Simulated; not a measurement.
# Cd2TeO: from a guess to a relaxed structure, part 2 of 2

The task: take a trial cell of Cd2TeO to zero force and stress.

DFT PBE, scalar-relativistic, plane waves, PAW.

## 4. Full relaxation

The end of the coarse run is made exact in the group found at a tolerance of 0.06 Å and reduced to its primitive cell.

Contents of input.yaml:

```yaml
crystal:
  lattice:
    - [3.1877922087, 0.0, 0.0]
    - [0.0, 3.1877922087, 0.0]
    - [0.0, 0.0, 7.7428832753]
  atoms:
    - { symbol: Cd, position: [0.5, 0.5, 0.1794778376] }
    - { symbol: Cd, position: [0.5, 0.5, 0.8205221624] }
    - { symbol: Te, position: [0.0, 0.0, 0.5] }
    - { symbol: O, position: [0.0, 0.0, 0.0] }
basis:
  ecutwfc: 420
kpoints:
  mp_grid: { grid: [14, 14, 6] }
hamiltonian:
  xc: pbe
scf:
  occupations: { method: gaussian, width: 0.1 }
output:
  forces: true
  stress: true
  eigenvalues: true
relax:
  adjacent_minimum: "off"
  f_tol: 0.01
  max_steps: 80
  cell: { stress_tol: 0.05 }
```

The run is started by

```sh
dft run input.yaml --threads 1 --pin off --max-ram 2560MiB --backend cpu --events-out ev --progress --plain --runs-dir out
```

The program printed:

```text
Warning: RAYON_NUM_THREADS=1 ignored (pool sized by the plan → 1); use --threads N
Engine: dft, x86_64-unknown-linux-gnu
Pseudopotentials: kind: paw
Pseudopotential: Cd, paw, valence charge 20, recommended cutoff 420 eV (normal), Cd.paw
Pseudopotential: Te, paw, valence charge 16, recommended cutoff 420 eV (normal), Te.paw
Pseudopotential: O, paw, valence charge 6, recommended cutoff 420 eV (normal), O.paw
Functional definition: PBE
  parameter kappa = 0.804
  parameter beta = 0.06672455060314922
  exchange = pbe_x(kappa = kappa, mu = beta*pi^2/3)
  correlation = pbe_c(beta = beta)
Crystal: 4 atoms, lattice volume = 78.683 Å³
Basis set: ecut = 420 eV, 1537 PW (Γ), exchange–correlation on 48×48×108 points (8 copies of the dense FFT grid, shifted against one another)
Bands: 38, of which v1, the nominal top of the filled ones, is band 31 counted from 1 (30 counted from 0)
Symmetry: 16 space group operations
Space group: P4/mmm (ITA 123), of the structure as read, at distance tolerance 4.3e-5 Å
k-points: 144 of 1176
Non-local potential: Cd, projectors of the file, l = 0: 3, l = 1: 2, l = 2: 2, l = 3: 1
Non-local potential: Te, projectors of the file, l = 0: 2, l = 1: 2, l = 2: 2, l = 3: 2
Non-local potential: O, projectors of the file, l = 0: 2, l = 1: 2, l = 2: 1
PAW form: soft (Blöchl's): semilocal exchange-correlation on the pseudo side does not see the compensation charge
PAW one-centre angular grid: Cd, 590 points (default); XC on 64 Gauss nodes
PAW one-centre angular grid: Te, 590 points (default); XC on 64 Gauss nodes
PAW one-centre angular grid: O, 110 points (default); XC on 64 Gauss nodes
Initial density: superposition of atomic densities (neutral atoms: chi_scale 0, normalization atom), corrected by the library's trained network
Initial wavefunctions: pseudopotential atomic-orbital guess
Functional: x = pbe(κ = 0.804, μ = 0.2195149727645171), c = pbe(β = 0.06672455060314922)
SCF iter   1: F=—  HF=-24054.311900 eV  |F-HF|=—  |Δ(HF+E_count)|=         —  Δρ=3.40e-3  dr2=2.53e-2  ethr=1.77e-3  ⟨swp⟩=6.4  Hψ=21025  notcnv=0  defer=28
preconditioner: auto → Kerker (q_TF=auto, 2.622 Å⁻¹)  [metal: Δε(μ)=0.014 eV  Ē_g=11.923 eV  σ=0.100 eV  W_gap=0.08  n_scr=26 (ndim 8)  ℏωp=25.1 eV  f_vac=0.000  D(μ)=1.25/eV (n_scr^D=4)]
SCF iter   2: F=—  HF=-24054.310538 eV  |F-HF|=—  |Δ(HF+E_count)|=   1.36e-3  Δρ=1.93e-3  dr2=1.25e-2  ethr=4.08e-5  ⟨swp⟩=1.8  Hψ=7420  notcnv=0  defer=34
SCF iter   3: F=—  HF=-24054.309047 eV  |F-HF|=—  |Δ(HF+E_count)|=   1.49e-3  Δρ=4.99e-4  dr2=1.31e-3  ethr=2.01e-5  ⟨swp⟩=1.3  Hψ=5294  notcnv=0  defer=34
SCF iter   4: F=—  HF=-24054.308822 eV  |F-HF|=—  |Δ(HF+E_count)|=   2.24e-4  Δρ=1.99e-4  dr2=9.93e-5  ethr=2.11e-6  ⟨swp⟩=2.1  Hψ=6256  notcnv=0  defer=34
SCF iter   5: F=—  HF=-24054.308787 eV  |F-HF|=—  |Δ(HF+E_count)|=   3.55e-5  Δρ=9.07e-5  dr2=9.48e-6  ethr=1.60e-7  ⟨swp⟩=2.2  Hψ=7590  notcnv=0  defer=34
SCF iter   6: F=—  HF=-24054.308786 eV  |F-HF|=—  |Δ(HF+E_count)|=   1.37e-6  Δρ=3.17e-5  dr2=8.49e-7  ethr=1.53e-8  ⟨swp⟩=2.0  Hψ=7869  notcnv=0  defer=34
SCF iter   7: F=-24054.308786 eV  HF=-24054.308786 eV  |F-HF|=8.03e-9  |Δ(HF+E_count)|=   8.58e-9  Δρ=8.77e-6  dr2=8.59e-8  ethr=1.61e-10  ⟨swp⟩=7.6  Hψ=25904  notcnv=0
SCF 1 converged in 7 iterations: F = -24054.308786 eV  dr2 = 8.59e-8
relax step   1: F+E_penalty+E_count = -24054.30878553 eV  Δ(F+E_penalty+E_count) = +0.000e0 eV  max|allowed force component| = 4.947e-2 eV/Å  Δτ_max = 0.0000 Å  P = -0.041 GPa  Ω = 78.683 Å³  (7 SCF iters, dr2 threshold 1.00e-7 eV, accepted)
Crystal: 4 atoms, lattice volume = 78.304 Å³
Basis set: ecut = 420 eV, 1547 PW (Γ), exchange–correlation on 48×48×108 points (8 copies of the dense FFT grid, shifted against one another)
Initial density: handed on by an earlier stage of this run
Initial wavefunctions: those handed on with the density
iter 1 solved again at ethr=3.84e-6 eV; its pass at ethr=3.10e-3 eV (dr2=2.38e-3 eV) is discarded
SCF iter   1: F=—  HF=-24054.334091 eV  |F-HF|=—  |Δ(HF+E_count)|=         —  Δρ=2.06e-3  dr2=2.49e-3  ethr=3.84e-6  ⟨swp⟩=2.0  Hψ=28490  notcnv=0
preconditioner: auto → Kerker (q_TF=auto, 2.624 Å⁻¹)  [metal: Δε(μ)=0.012 eV  Ē_g=11.996 eV  σ=0.100 eV  W_gap=0.07  n_scr=26 (ndim 8)  ℏωp=25.2 eV  f_vac=0.000  D(μ)=0.99/eV (n_scr^D=2)]
SCF iter   2: F=—  HF=-24054.333960 eV  |F-HF|=—  |Δ(HF+E_count)|=   1.31e-4  Δρ=1.22e-3  dr2=1.43e-3  ethr=3.84e-6  ⟨swp⟩=1.0  Hψ=5472  notcnv=0
SCF iter   3: F=—  HF=-24054.333776 eV  |F-HF|=—  |Δ(HF+E_count)|=   1.84e-4  Δρ=2.75e-4  dr2=2.38e-4  ethr=2.31e-6  ⟨swp⟩=2.2  Hψ=6368  notcnv=0
SCF iter   4: F=—  HF=-24054.333749 eV  |F-HF|=—  |Δ(HF+E_count)|=   2.65e-5  Δρ=9.44e-5  dr2=2.08e-5  ethr=3.83e-7  ⟨swp⟩=2.0  Hψ=6950  notcnv=0
SCF iter   5: F=—  HF=-24054.333746 eV  |F-HF|=—  |Δ(HF+E_count)|=   2.90e-6  Δρ=4.68e-5  dr2=4.78e-6  ethr=3.36e-8  ⟨swp⟩=2.6  Hψ=8712  notcnv=0
SCF iter   6: F=—  HF=-24054.333746 eV  |F-HF|=—  |Δ(HF+E_count)|=   5.63e-7  Δρ=1.56e-5  dr2=6.32e-7  ethr=7.71e-9  ⟨swp⟩=2.0  Hψ=8974  notcnv=0
SCF iter   7: F=-24054.333746 eV  HF=-24054.333746 eV  |F-HF|=2.70e-8  |Δ(HF+E_count)|=   7.01e-8  Δρ=6.58e-6  dr2=5.69e-8  ethr=6.45e-10  ⟨swp⟩=5.3  Hψ=20443  notcnv=0
SCF 2 converged in 7 iterations: F = -24054.333746 eV  dr2 = 5.69e-8
relax step   2: F+E_penalty+E_count = -24054.33374571 eV  Δ(F+E_penalty+E_count) = -2.496e-2 eV  max|allowed force component| = 7.923e-2 eV/Å  Δτ_max = 0.0173 Å  P = +0.571 GPa  Ω = 78.304 Å³  energy of the carried Pulay correction = +4.964e-4 eV  (7 SCF iters, dr2 threshold 4.00e-7 eV, accepted)
Crystal: 4 atoms, lattice volume = 81.295 Å³
Basis set: ecut = 420 eV, 1603 PW (Γ), exchange–correlation on 48×48×108 points (8 copies of the dense FFT grid, shifted against one another)
iter 1 solved again at ethr=1.02e-4 eV; its pass at ethr=3.10e-3 eV (dr2=6.31e-2 eV) is discarded
SCF iter   1: F=—  HF=-24054.328952 eV  |F-HF|=—  |Δ(HF+E_count)|=         —  Δρ=6.61e-3  dr2=6.25e-2  ethr=1.02e-4  ⟨swp⟩=1.3  Hψ=26012  notcnv=0
preconditioner: auto → Kerker (q_TF=auto, 2.608 Å⁻¹)  [metal: Δε(μ)=0.008 eV  Ē_g=11.945 eV  σ=0.100 eV  W_gap=0.05  n_scr=26 (ndim 8)  ℏωp=24.7 eV  f_vac=0.000  D(μ)=1.41/eV (n_scr^D=4)]
SCF iter   2: F=—  HF=-24054.322798 eV  |F-HF|=—  |Δ(HF+E_count)|=   6.15e-3  Δρ=3.63e-3  dr2=2.80e-2  ethr=1.01e-4  ⟨swp⟩=1.0  Hψ=5472  notcnv=0
SCF iter   3: F=—  HF=-24054.319294 eV  |F-HF|=—  |Δ(HF+E_count)|=   3.50e-3  Δρ=7.32e-4  dr2=3.10e-3  ethr=4.52e-5  ⟨swp⟩=2.0  Hψ=6874  notcnv=0
SCF iter   4: F=—  HF=-24054.318805 eV  |F-HF|=—  |Δ(HF+E_count)|=   4.89e-4  Δρ=3.70e-4  dr2=4.37e-4  ethr=5.00e-6  ⟨swp⟩=1.2  Hψ=5501  notcnv=0
SCF iter   5: F=—  HF=-24054.318753 eV  |F-HF|=—  |Δ(HF+E_count)|=   5.20e-5  Δρ=1.66e-4  dr2=5.70e-5  ethr=7.04e-7  ⟨swp⟩=2.2  Hψ=8155  notcnv=0
SCF iter   6: F=—  HF=-24054.318796 eV  |F-HF|=—  |Δ(HF+E_count)|=   4.36e-5  Δρ=6.34e-5  dr2=2.77e-6  ethr=9.20e-8  ⟨swp⟩=2.0  Hψ=7137  notcnv=0
SCF iter   7: F=—  HF=-24054.318797 eV  |F-HF|=—  |Δ(HF+E_count)|=   2.28e-7  Δρ=1.90e-5  dr2=4.42e-7  ethr=6.45e-10  ⟨swp⟩=6.9  Hψ=23710  notcnv=0
SCF iter   8: F=-24054.318797 eV  HF=-24054.318797 eV  |F-HF|=1.35e-8  |Δ(HF+E_count)|=   3.61e-8  Δρ=4.27e-6  dr2=2.79e-8  ethr=6.45e-10  ⟨swp⟩=4.1  Hψ=17486  notcnv=0
SCF 3 converged in 8 iterations: F = -24054.318797 eV  dr2 = 2.79e-8
relax step   3: F+E_penalty+E_count = -24054.31879670 eV  Δ(F+E_penalty+E_count) = +1.495e-2 eV  max|allowed force component| = 2.650e-1 eV/Å  Δτ_max = 0.0620 Å  P = -1.031 GPa  Ω = 81.295 Å³  energy of the carried Pulay correction = -3.350e-3 eV  (8 SCF iters, dr2 threshold 4.00e-7 eV, rejected (line search))
[... 16 lines left out ...]
relax step   4: F+E_penalty+E_count = -24054.33752053 eV  Δ(F+E_penalty+E_count) = -3.775e-3 eV  max|allowed force component| = 3.255e-3 eV/Å  Δτ_max = 0.0213 Å  P = -0.031 GPa  Ω = 79.318 Å³  energy of the carried Pulay correction = -8.235e-4 eV  (11 SCF iters, accepted)
[... 11 lines left out ...]
relax step   5: F+E_penalty+E_count = -24054.33758025 eV  Δ(F+E_penalty+E_count) = -5.972e-5 eV  max|allowed force component| = 5.461e-4 eV/Å  Δτ_max = 0.0003 Å  P = +0.006 GPa  Ω = 79.285 Å³  energy of the carried Pulay correction = -7.817e-4 eV  (6 SCF iters, dr2 threshold 7.99e-9 eV, accepted)
[... 10 lines left out ...]
relax step   6: F+E_penalty+E_count = -24054.33961373 eV  Δ(F+E_penalty+E_count) = -2.033e-3 eV  max|allowed force component| = 1.311e-4 eV/Å  Δτ_max = 0.0000 Å  P = +0.038 GPa  Ω = 79.285 Å³  stress off target by 1.37e-1 GPa  SCF on the basis re-selected at this cell (its energy is not comparable with the rows above)  (7 SCF iters)
[... 12 lines left out ...]
relax step   7: F+E_penalty+E_count = -24054.33963122 eV  Δ(F+E_penalty+E_count) = -1.748e-5 eV  max|allowed force component| = 2.557e-3 eV/Å  Δτ_max = 0.0021 Å  P = +0.014 GPa  Ω = 79.364 Å³  energy of the carried Pulay correction = -9.432e-5 eV  (6 SCF iters, dr2 threshold 4.71e-8 eV, accepted)
Basis set: ecut = 420 eV, 1571 PW (Γ), exchange–correlation on 48×48×120 points (8 copies of the dense FFT grid, shifted against one another)
iter 1 solved again at ethr=3.30e-8 eV; its pass at ethr=3.10e-3 eV (dr2=2.04e-5 eV) is discarded
SCF iter   1: F=—  HF=-24054.339716 eV  |F-HF|=—  |Δ(HF+E_count)|=         —  Δρ=5.16e-5  dr2=6.95e-8  ethr=3.30e-8  ⟨swp⟩=4.0  Hψ=35680  notcnv=0
preconditioner: auto → Kerker (q_TF=auto, 2.618 Å⁻¹)  [metal: Δε(μ)=0.016 eV  Ē_g=11.963 eV  σ=0.100 eV  W_gap=0.09  n_scr=26 (ndim 8)  ℏωp=25.0 eV  f_vac=0.000  D(μ)=1.35/eV (n_scr^D=4)]
SCF iter   2: F=—  HF=-24054.339725 eV  |F-HF|=—  |Δ(HF+E_count)|=   9.45e-6  Δρ=2.62e-5  dr2=2.20e-8  ethr=1.12e-10  ⟨swp⟩=2.1  Hψ=8938  notcnv=0
SCF iter   3: F=—  HF=-24054.339729 eV  |F-HF|=—  |Δ(HF+E_count)|=   3.77e-6  Δρ=6.62e-7  dr2=2.25e-9  ethr=3.55e-11  ⟨swp⟩=2.0  Hψ=8022  notcnv=0
SCF iter   4: F=—  HF=-24054.339729 eV  |F-HF|=—  |Δ(HF+E_count)|=  4.66e-10  Δρ=3.75e-7  dr2=6.52e-10  ethr=3.63e-12  ⟨swp⟩=1.0  Hψ=5474  notcnv=0
iter 5 did not close the SCF: its close was put off for the readings that it lacked (scf_convergence_deferred on its scf_iter line)
SCF iter   5: F=-24054.339729 eV  HF=-24054.339729 eV  |F-HF|=2.18e-11  |Δ(HF+E_count)|=  1.82e-10  Δρ=1.25e-7  dr2=2.60e-11  ethr=1.05e-12  ⟨swp⟩=2.5  Hψ=8800  notcnv=0
SCF iter   6: F=-24054.339729 eV  HF=-24054.339729 eV  |F-HF|=3.64e-12  |Δ(HF+E_count)|=    0.00e0  Δρ=3.75e-8  dr2=2.02e-12  ethr=1.00e-12  ⟨swp⟩=3.5  Hψ=19375  notcnv=0
SCF 8 converged in 6 iterations: F = -24054.339729 eV  dr2 = 2.02e-12
relax step   8: F+E_penalty+E_count = -24054.33972917 eV  Δ(F+E_penalty+E_count) = -9.795e-5 eV  max|allowed force component| = 2.524e-3 eV/Å  Δτ_max = 0.0000 Å  P = +0.014 GPa  Ω = 79.364 Å³  stress off target by 2.52e-2 GPa  SCF on the basis re-selected at this cell (its energy is not comparable with the rows above)  (6 SCF iters)
basis re-selected at this cell: Δ(F+E_penalty+E_count) = -9.795e-5 eV, ΔP = -0.000 GPa vs the last step (what re-selecting the basis moved, of the pressure what is left beyond the Pulay correction that the steps carried, after the strain that the cell walked since its last selection, with what the two solves' SCF thresholds leave and, on support functions, any second-order correction that the steps lacked; it is no measure of the basis error at this ecutwfc). The dense FFT grid was sized anew with the basis: this SCF ran on 24×24×60 points, the steps before it on 24×24×54, so part of this shift can come from that change (see relax.cell in the input reference). This SCF's stress stands 2.52e-2 GPa from its target on what of the cell is left free (relax.cell.stress_tol is 5.00e-2 GPa) and its largest allowed force component is 2.52e-3 eV/Å (relax.f_tol is 1.00e-2 eV/Å): within both
SCF converged after 6 iterations
Free energy (F): -24054.339729 eV
Harris-Foulkes:  -24054.339729 eV  (|F-HF|=3.64e-12)
Internal energy: -24054.332959 eV  (E = F + TS)
E sigma→0 (E₀):  -24054.336344 eV
Entropy (-TS):   -0.006770 eV (-1.693 meV/atom)
Fermi energy:    12.769301 eV
--- Per-component energies (eV) ---
  E_band       = -1039.863115
  E_kinetic    = 1361.817427
  E_local      = -7800.034772  (includes V_loc(G=0)·N_el)
  E_nonlocal   = -194.829677
  E_hartree    = 3864.755926
  E_xc         = -550.557888
  E_vxc        = -640.163113  (∫ρ·V_xc dr)
  E_paw        = -12986.578792  (= ΣΔE_a)
  E_vpaw       = -1496.166971  (= ΣTr[D̂ρ^β])
  E_aug_tail   = 0.002158  (compensation charges beyond the density's cutoff)
  E_ewald      = -7748.907343
  E_smearing   = -0.006770  (= −TS)
  E_closure    = 0.000000  (closes the sum)
  Σ components = -24054.339729   (vs F -24054.339729, Δ=0.00e0)
--- Forces (eV/Å), atoms counted from 1 ---
  atom   1  Cd     0.00000000     0.00000000    -0.00252350
  atom   2  Cd     0.00000000     0.00000000     0.00252350
  atom   3  Te    -0.00000000    -0.00000000     0.00000000
  atom   4  O      0.00000000     0.00000000     0.00000000
  max |Σ_I F_I| component: 1.58e-30 eV/Å
--- Stress (GPa, compression-positive) ---
        0.008323       0.000000       0.000000
        0.000000       0.008323       0.000000
        0.000000       0.000000       0.025248
  P = ⅓ Tr σ = 0.0140 GPa (0.140 kbar)
--- Band table (eV; the first three rows and the last of 144) ---
  k-point 0: bands = ["-90.1721", "-90.1697", "-51.2803", "-51.2447", "-51.2197", "-51.2197", "-51.2169", "-51.2169", "-24.8459", "-24.7698", "-24.7374", "-24.7233", "-24.7233", "-5.1184", "-0.8464", "3.2578", "3.2867", "3.3769", "3.6331", "3.8572", "3.8572", "4.2601", "4.2601", "4.2890", "4.3267", "5.8880", "8.6407", "9.5258", "10.5378", "10.5378", "14.4053", "14.4053", "15.0317", "15.0362", "19.1420", "19.7237", "22.2832", "22.2832"]
  k-point 1: bands = ["-90.1721", "-90.1697", "-51.2803", "-51.2447", "-51.2197", "-51.2197", "-51.2169", "-51.2169", "-24.8459", "-24.7698", "-24.7374", "-24.7233", "-24.7233", "-5.1181", "-0.8483", "3.2534", "3.2868", "3.3768", "3.6340", "3.8583", "3.8583", "4.2587", "4.2587", "4.2890", "4.3267", "5.9518", "8.3082", "9.9346", "10.5393", "10.5393", "13.8952", "14.4022", "14.4022", "16.2573", "19.1422", "19.7294", "22.3212", "22.3212"]
  k-point 2: bands = ["-90.1721", "-90.1697", "-51.2803", "-51.2447", "-51.2197", "-51.2197", "-51.2169", "-51.2169", "-24.8459", "-24.7698", "-24.7373", "-24.7233", "-24.7233", "-5.1175", "-0.8521", "3.2451", "3.2870", "3.3766", "3.6356", "3.8607", "3.8607", "4.2558", "4.2558", "4.2890", "4.3268", "6.1016", "7.8647", "10.5423", "10.5423", "10.6134", "12.9100", "14.3960", "14.3960", "17.4407", "19.1424", "19.7409", "21.8191", "22.4052"]
  k-point 143: bands = ["-90.1704", "-90.1679", "-51.2774", "-51.2421", "-51.2367", "-51.2367", "-51.2337", "-51.2337", "-24.8116", "-24.7426", "-24.7426", "-24.7304", "-24.6959", "-4.5002", "3.0193", "3.3262", "3.3262", "3.5753", "3.8122", "3.8375", "3.9205", "3.9205", "4.4566", "4.5492", "4.5741", "8.3871", "8.3871", "8.8645", "8.8645", "10.5367", "12.0218", "13.4458", "13.4600", "15.8851", "15.8851", "16.1493", "16.1493", "17.2738"]
--- Relaxed structure (6 steps of the walk, 5 accepted, 2 SCFs on fresh bases) ---
  F+E_penalty+E_count = -24054.33972917 eV   max|allowed force component| = 2.524e-3 eV/Å   (the final SCF, on the basis selected at the relaxed cell)
  cell:  # Å, volume = 79.3637 Å³
    - [3.1309799401040834, 4.5668818551764145e-34, 0.0]
    - [1.7013873578108213e-34, 3.1309799401040834, 0.0]
    - [0.0, 0.0, 8.095826835877634]
  atoms:
    - { symbol: Cd, position: [0.5, 0.5, 0.17418368752833102] }
    - { symbol: Cd, position: [0.5, 0.5, 0.8258163124716691] }
    - { symbol: Te, position: [2.1416926645793035e-35, 5.899979792229486e-37, 0.5] }
    - { symbol: O, position: [5.422081429058898e-35, 6.253978579763255e-36, 0.0] }
```

Wall time 4.4 min (1 thread of AMD EPYC (Zen 3), shared host); peak memory 0.62 GiB.

The steps of the relaxation:

| step | energy from step 1 (eV/cell) | largest force component (eV/Å) | pressure (GPa) | volume (Å³) |
| --- | --- | --- | --- | --- |
| 1 | 0.0000 | 0.0495 | -0.04 | 78.68 |
| 2 | -0.0250 | 0.0792 | 0.57 | 78.30 |
| 3 | -0.0100 | 0.2650 | -1.03 | 81.30 |
| 4 | -0.0287 | 0.0033 | -0.03 | 79.32 |
| 5 | -0.0288 | 0.0005 | 0.01 | 79.29 |
| 6 | -0.0308 | 0.0001 | 0.04 | 79.29 |
| 7 | -0.0308 | 0.0026 | 0.01 | 79.36 |
| 8 | -0.0309 | 0.0025 | 0.01 | 79.36 |

Step 1 is the start. Steps 6, 8 each repeat the geometry before them on a plane-wave basis chosen anew, so the energy can jump there without any move. Step 3 was tried and not accepted.

|  | before | after | change |
| --- | --- | --- | --- |
| a (Å) | 3.188 | 3.131 | -1.8 % |
| b (Å) | 3.188 | 3.131 | -1.8 % |
| c (Å) | 7.743 | 8.096 | +4.6 % |
| volume (Å³/atom) | 19.67 | 19.84 | +0.9 % |
| shortest distance (Å) | 2.648 | 2.625 | -0.9 % |
| space group (0.01 Å) | P4/mmm | P4/mmm | same |

Forces and stress were held to the start's 16 operations: a distortion of lower symmetry was not tested.

## 5. Variant: lower_state_search standard

Contents of input.yaml:

```yaml
crystal:
  lattice:
    - [3.1309799401, 0.0, 0.0]
    - [0.0, 3.1309799401, 0.0]
    - [0.0, 0.0, 8.0958268359]
  atoms:
    - { symbol: Cd, position: [0.5, 0.5, 0.1741836875] }
    - { symbol: Cd, position: [0.5, 0.5, 0.8258163125] }
    - { symbol: Te, position: [0.0, 0.0, 0.5] }
    - { symbol: O, position: [0.0, 0.0, 0.0] }
basis:
  ecutwfc: 420
kpoints:
  mp_grid: { grid: [14, 14, 6] }
hamiltonian:
  xc: pbe
scf:
  occupations: { method: gaussian, width: 0.1 }
  lower_state_search: standard
output:
  forces: true
  eigenvalues: true
  stress: true
```

The run is started by

```sh
dft run input.yaml --threads 1 --pin off --max-ram 2560MiB --backend cpu --events-out ev --progress --plain --runs-dir out
```

The program printed (excerpt; [...] marks lines left out):

```text
Warning: RAYON_NUM_THREADS=1 ignored (pool sized by the plan → 1); use --threads N
[...]
[... 5 set-up lines as earlier in the session ...]
[...]
Crystal: 4 atoms, lattice volume = 79.364 Å³
Basis set: ecut = 420 eV, 1571 PW (Γ), exchange–correlation on 48×48×120 points (8 copies of the dense FFT grid, shifted against one another)
Bands: 38, of which v1, the nominal top of the filled ones, is band 31 counted from 1 (30 counted from 0)
[... 2 set-up lines as earlier in the session ...]
k-points: 144 of 1176
[...]
SCF iter   1: F=—  HF=-24054.345859 eV  |F-HF|=—  |Δ(HF+E_count)|=         —  Δρ=3.81e-3  dr2=4.82e-2  ethr=1.77e-3  ⟨swp⟩=6.5  Hψ=21028  notcnv=0  defer=18
[...]
SCF iter   7: F=-24054.339729 eV  HF=-24054.339729 eV  |F-HF|=3.45e-8  |Δ(HF+E_count)|=   7.24e-8  Δρ=1.04e-5  dr2=9.48e-8  ethr=1.61e-10  ⟨swp⟩=7.7  Hψ=25707  notcnv=0
[...]
SCF converged after 7 iterations
Free energy (F): -24054.339729 eV
[...]
E sigma→0 (E₀):  -24054.336344 eV
Entropy (-TS):   -0.006770 eV (-1.693 meV/atom)
Fermi energy:    12.769357 eV
[...]
--- Forces (eV/Å), atoms counted from 1 ---
  atom   1  Cd     0.00000000     0.00000000    -0.00241417
  atom   2  Cd     0.00000000     0.00000000     0.00241417
  atom   3  Te    -0.00000000     0.00000000     0.00000000
  atom   4  O     -0.00000000     0.00000000     0.00000000
[...]
--- Stress (GPa, compression-positive) ---
        0.008146       0.000000       0.000000
        0.000000       0.008146       0.000000
        0.000000       0.000000       0.025326
  P = ⅓ Tr σ = 0.0139 GPa (0.139 kbar)
--- Band table (eV; the first three rows and the last of 144) ---
[...]
```

Run time: 29 s. Hardware: 1 thread of AMD EPYC (Zen 3), shared host; peak memory 0.59 GiB.

| run | ending | energy change | pressure (GPa) | gap (eV) | force (eV/Å) | cycles | time |
| --- | --- | --- | --- | --- | --- | --- | --- |
| step 4 | converged | 0 | 0.0 | 0.00 | 0.00 | - | 4.4 min |
| variant | converged | 0.0 meV/atom | 0.0 | 0.00 | 0.00 | 7 | 29 s |

The changed input (search for lower states) leaves the energy the same to the digits printed.

## 6. Results

This closing draws on all 2 parts. Changes of volume or cell count from the first structure of part 1.

```
                                                              quantity                                                                      value
                                symmetry at the end (tolerance 0.05 Å)                                               space group P4/mmm (No. 123)
                                                     conventional cell  a = 3.131 Å, b = 3.131 Å, c = 8.096 Å, α = 90.00°, β = 90.00°, γ = 90.00°
                                                                volume                                                              19.84 Å³/atom
energy over the elements (uncorrected; H, N, O, F and Cl as molecules)                                                              -0.13 eV/atom
                                                       gap on the mesh                                                               none (metal)
```

The space group P4/mmm (No. 123) is kept, and the volume per atom shrinks by 15.2 % from the first guess. It lies below the elements, which doesn't yet make it stable: competing phases were not computed in this session. No finished test with a distortion of lower symmetry is shown, so the end may be a saddle point. The runs treat Te without spin-orbit coupling.
